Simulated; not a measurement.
**Ba3MgF8: the cell at several levels of theory**

Aim: relax Ba3MgF8, fluorite host with PBE, r2SCAN and PBEsol and see how far the functionals disagree on the cell. This is a trial cell built on a prototype, not taken from a measured structure, and it needn't be the compound's ground state.

The runs shown are made with an electronic-structure code. PAW datasets, plane waves, zero pressure. Spin-unpolarised throughout. Whether this structure exists isn't addressed.

### Step 1. Starting point

This is the cell as the run starts from it, not yet at rest; its lengths are not the crystal's.

Space group Cmmm (No. 65), orthorhombic; conventional cell a = 8.237 Å, b = 11.649 Å, c = 4.119 Å, 16.47 Å³ an atom. Ba has 8 F at 2.52 Å; F has 3 Ba at 2.52 Å and 1 Mg at 2.52 Å; Mg has 8 F at 2.52 Å; F has 4 Ba at 2.52 Å; F has 2 Mg at 2.52 Å and 2 Ba at 2.52 Å.

As a file:

Space group Cmmm (No. 65). a = 8.237 Å, b = 11.649 Å, c = 4.119 Å, α = 90.00°, β = 90.00°, γ = 90.00°
```json
{"atom": "Ba", "site": "4e", "symmetry": "..2/m", "x": "0.2500", "y": "0.2500", "z": "0.0000"}
{"atom": "F", "site": "8q", "symmetry": "..m", "x": "0.2500", "y": "0.8750", "z": "0.5000"}
{"atom": "Mg", "site": "2c", "symmetry": "mmm", "x": "0.5000", "y": "0.0000", "z": "0.5000"}
{"atom": "F", "site": "4i", "symmetry": "m2m", "x": "0.5000", "y": "0.6250", "z": "0.0000"}
{"atom": "F", "site": "4i", "symmetry": "m2m", "x": "0.5000", "y": "0.8750", "z": "0.0000"}
{"atom": "Ba", "site": "2d", "symmetry": "mmm", "x": "0.0000", "y": "0.0000", "z": "0.5000"}
```

### Step 2. Relaxation with PBE

input.yaml

```yaml
crystal:
  lattice:
    - [4.11850766, -5.82444939, 0.0]
    - [4.11850766, 5.82444939, 0.0]
    - [0.0, 0.0, 4.11850766]
  atoms:
    - { symbol: Ba, position: [0.0, 0.5, 0.0] }
    - { symbol: F, position: [0.375, 0.125, 0.5] }
    - { symbol: F, position: [0.125, 0.375, 0.5] }
    - { symbol: Mg, position: [0.5, 0.5, 0.5] }
    - { symbol: F, position: [0.875, 0.125, 0.0] }
    - { symbol: F, position: [0.625, 0.375, 0.0] }
    - { symbol: Ba, position: [0.0, 0.0, 0.5] }
    - { symbol: F, position: [0.375, 0.625, 0.0] }
    - { symbol: F, position: [0.125, 0.875, 0.0] }
    - { symbol: Ba, position: [0.5, 0.0, 0.0] }
    - { symbol: F, position: [0.875, 0.625, 0.5] }
    - { symbol: F, position: [0.625, 0.875, 0.5] }
kpoints:
  mp_grid: { grid: [4, 4, 6] }
hamiltonian:
  xc: pbe
scf:
  occupations: { method: fermi_dirac, width: 0.02 }
relax:
  f_tol: 0.005
  cell: {}
output:
  write_density: true
  write_potential: true
  elf: true
  volumetric_format: npy
```

What it wrote:

```text
Engine: dft, x86_64-unknown-linux-gnu
Pseudopotentials: kind: paw
Pseudopotential: Ba, paw, valence charge 10, recommended cutoff 420 eV (normal), Ba.paw
Pseudopotential: F, paw, valence charge 7, recommended cutoff 420 eV (normal), F.paw
Pseudopotential: Mg, paw, valence charge 10, recommended cutoff 420 eV (normal), Mg.paw
Functional definition: PBE
  parameter kappa = 0.804
  parameter beta = 0.06672455060314922
  exchange = pbe_x(kappa = kappa, mu = beta*pi^2/3)
  correlation = pbe_c(beta = beta)
Crystal: 12 atoms, lattice volume = 197.590 Å³
Basis set: ecut = 420 eV, 3843 PW (Γ), exchange–correlation on 96×96×60 points (8 copies of the dense FFT grid, shifted against one another)
Bands: 60, of which v1, the nominal top of the filled ones, is band 48 counted from 1 (47 counted from 0)
Symmetry: 8 space group operations
Space group: Cmmm (ITA 65), of the structure as read, at distance tolerance 5.8e-5 Å
k-points: 28 of 96
Non-local potential: Ba, projectors of the file, l = 0: 3, l = 1: 2, l = 2: 2, l = 3: 2
Non-local potential: F, projectors of the file, l = 0: 2, l = 1: 2, l = 2: 1
Non-local potential: Mg, projectors of the file, l = 0: 3, l = 1: 2, l = 2: 1
PAW form: soft (Blöchl's): semilocal exchange-correlation on the pseudo side does not see the compensation charge
PAW one-centre angular grid: Ba, 194 points (default); XC on 64 Gauss nodes
PAW one-centre angular grid: F, 110 points (default); XC on 64 Gauss nodes
PAW one-centre angular grid: Mg, 110 points (default); XC on 64 Gauss nodes
Initial density: superposition of atomic densities (neutral atoms: chi_scale 0, normalization atom), corrected by the library's trained network
Initial wavefunctions: pseudopotential atomic-orbital guess
Functional: x = pbe(κ = 0.804, μ = 0.2195149727645171), c = pbe(β = 0.06672455060314922)
SCF iter   1: F=—  HF=-26259.172280 eV  |F-HF|=—  |Δ(HF+E_count)|=         —  Δρ=1.17e-3  dr2=6.30e-3  ethr=1.77e-3  ⟨swp⟩=8.4  Hψ=7596  notcnv=0  defer=26
preconditioner: auto → Resta (q_TF=auto, 2.419 Å⁻¹)  ε∞=3.2  [insulator: Δε(μ)=5.163 eV  Ē_g=16.611 eV  σ=0.020 eV  W_gap=1.00  n_scr=56 (ndim 8)  ℏωp=24.8 eV  f_vac=0.116  D(μ)=0.00/eV (n_scr^D=0)  ε∞_Penn≈3.2]
SCF iter   2: F=—  HF=-26259.172290 eV  |F-HF|=—  |Δ(HF+E_count)|=   9.99e-6  Δρ=6.87e-4  dr2=1.99e-3  ethr=6.56e-6  ⟨swp⟩=2.3  Hψ=3428  notcnv=0  defer=194
SCF iter   3: F=—  HF=-26259.172777 eV  |F-HF|=—  |Δ(HF+E_count)|=   4.87e-4  Δρ=7.23e-4  dr2=7.59e-4  ethr=2.07e-6  ⟨swp⟩=2.3  Hψ=2501  notcnv=0  defer=194
SCF iter   4: F=—  HF=-26259.172736 eV  |F-HF|=—  |Δ(HF+E_count)|=   4.17e-5  Δρ=1.23e-4  dr2=3.64e-5  ethr=7.91e-7  ⟨swp⟩=2.1  Hψ=2464  notcnv=0  defer=194
SCF iter   5: F=—  HF=-26259.171936 eV  |F-HF|=—  |Δ(HF+E_count)|=   8.00e-4  Δρ=4.81e-5  dr2=3.50e-6  ethr=3.80e-8  ⟨swp⟩=2.0  Hψ=3029  notcnv=0  defer=196
SCF iter   6: F=—  HF=-26259.171937 eV  |F-HF|=—  |Δ(HF+E_count)|=   7.61e-7  Δρ=1.67e-5  dr2=4.16e-7  ethr=3.64e-9  ⟨swp⟩=2.0  Hψ=2807  notcnv=0  defer=196
SCF iter   7: F=—  HF=-26259.171937 eV  |F-HF|=—  |Δ(HF+E_count)|=   1.40e-7  Δρ=1.13e-5  dr2=1.81e-7  ethr=1.04e-10  ⟨swp⟩=10.1  Hψ=14223  notcnv=0
SCF iter   8: F=-26259.171937 eV  HF=-26259.171937 eV  |F-HF|=5.17e-9  |Δ(HF+E_count)|=   4.39e-9  Δρ=1.61e-6  dr2=5.75e-9  ethr=1.04e-10  ⟨swp⟩=8.6  Hψ=11171  notcnv=0
SCF 1 converged in 8 iterations: F = -26259.171937 eV  dr2 = 5.75e-9
relax step   1: F+E_penalty+E_count = -26259.17193691 eV  Δ(F+E_penalty+E_count) = +0.000e0 eV  max|allowed force component| = 1.787e0 eV/Å  Δτ_max = 0.0000 Å  P = +9.426 GPa  Ω = 197.590 Å³  (8 SCF iters, dr2 threshold 1.00e-7 eV, accepted)
[... from here on, the SCF cycles and remarks between the steps are left out ...]
relax step   2: F+E_penalty+E_count = -26260.59838249 eV  Δ(F+E_penalty+E_count) = -1.426e0 eV  max|allowed force component| = 4.970e-1 eV/Å  Δτ_max = 0.1950 Å  P = -1.416 GPa  Ω = 217.107 Å³  energy of the carried Pulay correction = -5.445e-2 eV  (8 SCF iters, dr2 threshold 1.20e-6 eV, accepted)
relax step   3: F+E_penalty+E_count = -26260.79735560 eV  Δ(F+E_penalty+E_count) = -1.990e-1 eV  max|allowed force component| = 2.029e-1 eV/Å  Δτ_max = 0.1285 Å  P = -0.227 GPa  Ω = 211.357 Å³  energy of the carried Pulay correction = -3.894e-2 eV  (7 SCF iters, dr2 threshold 1.20e-6 eV, accepted)
relax step   4: F+E_penalty+E_count = -26260.85169407 eV  Δ(F+E_penalty+E_count) = -5.434e-2 eV  max|allowed force component| = 2.021e-1 eV/Å  Δτ_max = 0.0422 Å  P = +0.212 GPa  Ω = 210.274 Å³  energy of the carried Pulay correction = -3.598e-2 eV  (6 SCF iters, dr2 threshold 1.20e-6 eV, accepted)
relax step   5: F+E_penalty+E_count = -26260.87654097 eV  Δ(F+E_penalty+E_count) = -2.485e-2 eV  max|allowed force component| = 6.321e-2 eV/Å  Δτ_max = 0.0405 Å  P = +0.271 GPa  Ω = 210.393 Å³  energy of the carried Pulay correction = -3.630e-2 eV  (6 SCF iters, dr2 threshold 1.20e-6 eV, accepted)
relax step   6: F+E_penalty+E_count = -26260.87776228 eV  Δ(F+E_penalty+E_count) = -1.221e-3 eV  max|allowed force component| = 1.292e-2 eV/Å  Δτ_max = 0.0133 Å  P = +0.037 GPa  Ω = 211.162 Å³  energy of the carried Pulay correction = -3.841e-2 eV  (5 SCF iters, dr2 threshold 3.81e-7 eV, accepted)
relax step   7: F+E_penalty+E_count = -26260.87757599 eV  Δ(F+E_penalty+E_count) = +1.863e-4 eV  max|allowed force component| = 4.019e-3 eV/Å  Δτ_max = 0.0027 Å  P = +0.009 GPa  Ω = 211.260 Å³  energy of the carried Pulay correction = -3.868e-2 eV  (6 SCF iters, dr2 threshold 1.45e-8 eV, accepted)
relax step   8: F+E_penalty+E_count = -26260.95288116 eV  Δ(F+E_penalty+E_count) = -7.531e-2 eV  max|allowed force component| = 3.129e-3 eV/Å  Δτ_max = 0.0000 Å  P = +0.663 GPa  Ω = 211.260 Å³  stress off target by 1.10e0 GPa  SCF on the basis re-selected at this cell (its energy is not comparable with the rows above)  (8 SCF iters)
relax step   9: F+E_penalty+E_count = -26260.95672174 eV  Δ(F+E_penalty+E_count) = -3.841e-3 eV  max|allowed force component| = 5.901e-3 eV/Å  Δτ_max = 0.0120 Å  P = +0.103 GPa  Ω = 213.401 Å³  energy of the carried Pulay correction = -6.206e-3 eV  (6 SCF iters, dr2 threshold 1.20e-6 eV, accepted)
relax step  10: F+E_penalty+E_count = -26260.95497988 eV  Δ(F+E_penalty+E_count) = +1.742e-3 eV  max|allowed force component| = 1.027e-3 eV/Å  Δτ_max = 0.0043 Å  P = -0.048 GPa  Ω = 214.065 Å³  energy of the carried Pulay correction = -8.248e-3 eV  (6 SCF iters, dr2 threshold 9.58e-8 eV, accepted)
relax step  11: F+E_penalty+E_count = -26260.95570537 eV  Δ(F+E_penalty+E_count) = -7.255e-4 eV  max|allowed force component| = 1.841e-3 eV/Å  Δτ_max = 0.0013 Å  P = +0.002 GPa  Ω = 213.855 Å³  energy of the carried Pulay correction = -7.595e-3 eV  (6 SCF iters, dr2 threshold 2.14e-8 eV, accepted)
relax step  12: F+E_penalty+E_count = -26260.96464529 eV  Δ(F+E_penalty+E_count) = -8.940e-3 eV  max|allowed force component| = 1.706e-3 eV/Å  Δτ_max = 0.0000 Å  P = +0.030 GPa  Ω = 213.855 Å³  stress off target by 1.21e-1 GPa  SCF on the basis re-selected at this cell (its energy is not comparable with the rows above)  (6 SCF iters)
relax step  13: F+E_penalty+E_count = -26260.96433408 eV  Δ(F+E_penalty+E_count) = +3.112e-4 eV  max|allowed force component| = 2.352e-3 eV/Å  Δτ_max = 0.0023 Å  P = -0.003 GPa  Ω = 214.042 Å³  energy of the carried Pulay correction = -5.129e-4 eV  (6 SCF iters, dr2 threshold 3.64e-8 eV, accepted)
relax step  14: F+E_penalty+E_count = -26260.96473940 eV  Δ(F+E_penalty+E_count) = -4.053e-4 eV  max|allowed force component| = 2.348e-3 eV/Å  Δτ_max = 0.0000 Å  P = -0.002 GPa  Ω = 214.042 Å³  stress off target by 3.55e-2 GPa  SCF on the basis re-selected at this cell (its energy is not comparable with the rows above)  (6 SCF iters)
basis re-selected at this cell: Δ(F+E_penalty+E_count) = -4.053e-4 eV, ΔP = +0.001 GPa vs the last step (what re-selecting the basis moved, of the pressure what is left beyond the Pulay correction that the steps carried, after the strain that the cell walked since its last selection, with what the two solves' SCF thresholds leave and, on support functions, any second-order correction that the steps lacked; it is no measure of the basis error at this ecutwfc). This SCF's stress stands 3.55e-2 GPa from its target on what of the cell is left free (relax.cell.stress_tol is 5.00e-2 GPa) and its largest allowed force component is 2.35e-3 eV/Å (relax.f_tol is 5.00e-3 eV/Å): within both
SCF converged after 6 iterations
Free energy (F): -26260.964739 eV
Harris-Foulkes:  -26260.964739 eV  (|F-HF|=4.37e-11)
Internal energy: -26260.964739 eV  (E = F + TS)
E sigma→0 (E₀):  -26260.964739 eV
Fermi energy:    6.601192 eV
--- Per-component energies (eV) ---
  E_band       = -713.104803
  E_kinetic    = 2241.522619
  E_local      = -7611.825338  (includes V_loc(G=0)·N_el)
  E_nonlocal   = 852.251886
  E_hartree    = 2871.375125
  E_xc         = -1179.634297
  E_vxc        = -1272.467138  (∫ρ·V_xc dr)
  E_paw        = -17574.364256  (= ΣΔE_a)
  E_vpaw       = -665.353536  (= ΣTr[D̂ρ^β])
  E_aug_tail   = 0.016457  (compensation charges beyond the density's cutoff)
  E_ewald      = -5860.306935
  E_smearing   = -0.000000  (= −TS)
  E_closure    = -0.000000  (closes the sum)
  Σ components = -26260.964739   (vs F -26260.964739, Δ=0.00e0)
--- Forces (eV/Å), atoms counted from 1 ---
  atom   1  Ba     0.00000000    -0.00000000     0.00000000
  atom   2  F      0.00178749     0.00143326     0.00000000
  atom   3  F      0.00178749    -0.00143326     0.00000000
  atom   4  Mg     0.00000000    -0.00000000     0.00000000
  atom   5  F      0.00000000    -0.00076289     0.00000000
  atom   6  F     -0.00000000     0.00234820     0.00000000
  atom   7  Ba    -0.00000000     0.00000000     0.00000000
  atom   8  F      0.00000000    -0.00234820     0.00000000
  atom   9  F     -0.00000000     0.00076289     0.00000000
  atom  10  Ba     0.00000000     0.00000000     0.00000000
  atom  11  F     -0.00178749     0.00143326     0.00000000
  atom  12  F     -0.00178749    -0.00143326     0.00000000
  max |Σ_I F_I| component: 1.73e-18 eV/Å
--- Stress (GPa, compression-positive) ---
       -0.035546       0.000000      -0.000000
        0.000000       0.009687      -0.000000
       -0.000000      -0.000000       0.020035
  P = ⅓ Tr σ = -0.0019 GPa (-0.019 kbar)
--- Band table (eV; the first three rows and the last of 28) ---
  k-point 0: bands = ["-69.0601", "-35.8429", "-35.8078", "-35.7881", "-20.3637", "-19.8633", "-19.7602", "-17.0807", "-16.8573", "-16.2572", "-16.1781", "-16.1366", "-16.0269", "-15.2584", "-15.1882", "-5.6607", "-5.5551", "-5.4290", "-5.1699", "-5.0869", "-5.0105", "-4.9941", "-4.8268", "-4.6619", "0.7163", "0.9035", "1.0585", "1.1293", "1.7062", "1.7818", "1.9052", "1.9907", "2.0042", "2.0562", "2.0984", "2.1026", "2.1364", "2.2419", "2.4709", "2.5523", "2.6314", "2.8074", "2.9463", "3.1651", "3.5045", "3.6318", "3.6511", "3.9620", "9.1808", "10.5329", "11.6731", "11.8460", "11.8803", "11.8883", "12.0573", "12.4365", "12.6541", "12.8077", "13.1236", "13.6092"]
[... 3 lines left out ...]
--- Relaxed structure (11 steps of the walk, 11 accepted, 3 SCFs on fresh bases) ---
  F+E_penalty+E_count = -26260.96473940 eV   max|allowed force component| = 2.348e-3 eV/Å   (the final SCF, on the basis selected at the relaxed cell)
  cell:  # Å, volume = 214.0423 Å³
    - [4.081091274359783, -5.950517325894403, 0.0]
    - [4.081091274359783, 5.950517325894403, 0.0]
    - [0.0, 0.0, 4.406954762434628]
  atoms:
    - { symbol: Ba, position: [-5.551115123125783e-17, 0.5, 0.0] }
    - { symbol: F, position: [0.4050094893960018, 0.1773084333981824, 0.49999999999999994] }
    - { symbol: F, position: [0.1773084333981824, 0.4050094893960018, 0.49999999999999994] }
    - { symbol: Mg, position: [0.5, 0.5, 0.49999999999999994] }
    - { symbol: F, position: [0.8809187628850155, 0.11908123711498458, 0.0] }
    - { symbol: F, position: [0.6126039308617515, 0.38739606913824853, 0.0] }
    - { symbol: Ba, position: [3.9931068849453467e-19, -5.484863807099809e-19, 0.49999999999999994] }
    - { symbol: F, position: [0.38739606913824853, 0.6126039308617515, 0.0] }
    - { symbol: F, position: [0.11908123711498458, 0.8809187628850155, 0.0] }
    - { symbol: Ba, position: [0.5, -5.551115123125783e-17, 0.0] }
    - { symbol: F, position: [0.8226915666018175, 0.5949905106039981, 0.49999999999999994] }
    - { symbol: F, position: [0.5949905106039981, 0.8226915666018175, 0.49999999999999994] }
```

It took 19 s on 1 × NVIDIA H100 80GB HBM3 with 2 threads of AMD EPYC 7R13 (Zen 3), shared host; peak host memory 1.2 GiB.

Step by step:

| step | energy change (meV/atom) | largest force (eV/Å) | pressure (GPa) | volume (Å³/atom) |
| --- | --- | --- | --- | --- |
| 1 | 0.0 | 1.7867 | 9.43 | 16.466 |
| 2 | -118.9 | 0.4970 | -1.42 | 18.092 |
| 3 | -135.5 | 0.2029 | -0.23 | 17.613 |
| 4 | -140.0 | 0.2021 | 0.21 | 17.523 |
| 5 | -142.1 | 0.0632 | 0.27 | 17.533 |
| 6 | -142.2 | 0.0129 | 0.04 | 17.597 |
| 7 | -142.1 | 0.0040 | 0.01 | 17.605 |
| 8 | -148.4 | 0.0031 | 0.66 | 17.605 |
| 9 | -148.7 | 0.0059 | 0.10 | 17.783 |
| 10 | -148.6 | 0.0010 | -0.05 | 17.839 |
| 11 | -148.6 | 0.0018 | 0.00 | 17.821 |
| 12 | -149.4 | 0.0017 | 0.03 | 17.821 |
| 13 | -149.4 | 0.0024 | 0.00 | 17.837 |
| 14 | -149.4 | 0.0023 | 0.00 | 17.837 |

Steps 8, 12 solve the same cell on a plane-wave basis chosen anew, so the energy can jump there without a move.

The table lists every geometry solved, with passes on a fresh basis, whose energies don't compare exactly with the rows above.

```
                       before   after    change
                a (Å)   8.237   8.162   -0.91 %
                b (Å)  11.649  11.901   +2.16 %
                c (Å)   4.119   4.407   +7.00 %
     volume (Å³/atom)  16.466  17.837   +8.33 %
shortest distance (Å)   2.522   2.178  -13.66 %
          space group    Cmmm    Cmmm      same
```

Axes a, b and c in the maps are those of this run's conventional cell (a, b, c = 8.162, 11.901, 4.407 Å).

Density in a lattice plane of the grid's cell (edges 8.16 and 11.90 Å, at 0.500 of the third edge), which holds F and Mg and Ba.

Ten even steps from ' ' (0.00 e/Å³) to '@' (26.97 e/Å³):
```
                                
        ::--          --::      
        ....          ....      
                                
                                
                                
      ....              ....    
      --::              ::--    
                                
@@..                          ..
                                
      --::              ::--    
      ....              ....    
                                
                                
                                
        ....          ....      
        ::--          --::      
                                
              ..@@..            
```
Columns run along the first of these edges and rows up along the second, over one cell in 16 and 20 even steps from the bottom left corner. Atoms in the plane (fractional): F at (0.29, 0.89), F at (0.79, 0.39), F at (0.29, 0.11), F at (0.79, 0.61), Mg at (0.00, 0.50), Mg at (0.50, 0.00), Ba at (0.00, 0.00), Ba at (0.50, 0.50), F at (0.21, 0.39), F at (0.71, 0.89), F at (0.21, 0.61), F at (0.71, 0.11).

ELF in the same plane.

Values, 12 rows by 8 columns:
```
0.88 0.16 0.80 0.77 0.01 0.77 0.80 0.16
0.01 0.07 0.77 0.64 0.01 0.64 0.77 0.07
0.00 0.02 0.02 0.02 0.00 0.02 0.02 0.02
0.01 0.64 0.77 0.07 0.01 0.07 0.77 0.64
0.01 0.77 0.80 0.16 0.88 0.16 0.80 0.77
0.18 0.03 0.03 0.82 0.04 0.82 0.03 0.03
0.01 0.77 0.80 0.16 0.88 0.16 0.80 0.77
0.01 0.64 0.77 0.07 0.01 0.07 0.77 0.64
0.00 0.02 0.02 0.02 0.00 0.02 0.02 0.02
0.01 0.07 0.77 0.64 0.01 0.64 0.77 0.07
0.88 0.16 0.80 0.77 0.01 0.77 0.80 0.16
0.04 0.82 0.03 0.03 0.18 0.03 0.03 0.82
```
Columns run along the first of these edges and rows up along the second, over one cell in 8 and 12 even steps from the bottom left corner. Atoms in the plane (fractional): F at (0.29, 0.89), F at (0.79, 0.39), F at (0.29, 0.11), F at (0.79, 0.61), Mg at (0.00, 0.50), Mg at (0.50, 0.00), Ba at (0.00, 0.00), Ba at (0.50, 0.50), F at (0.21, 0.39), F at (0.71, 0.89), F at (0.21, 0.61), F at (0.71, 0.11).

Both are smooth fields of the valence electrons: close to the nuclei they are not physical.


[end of part 1 of 3]
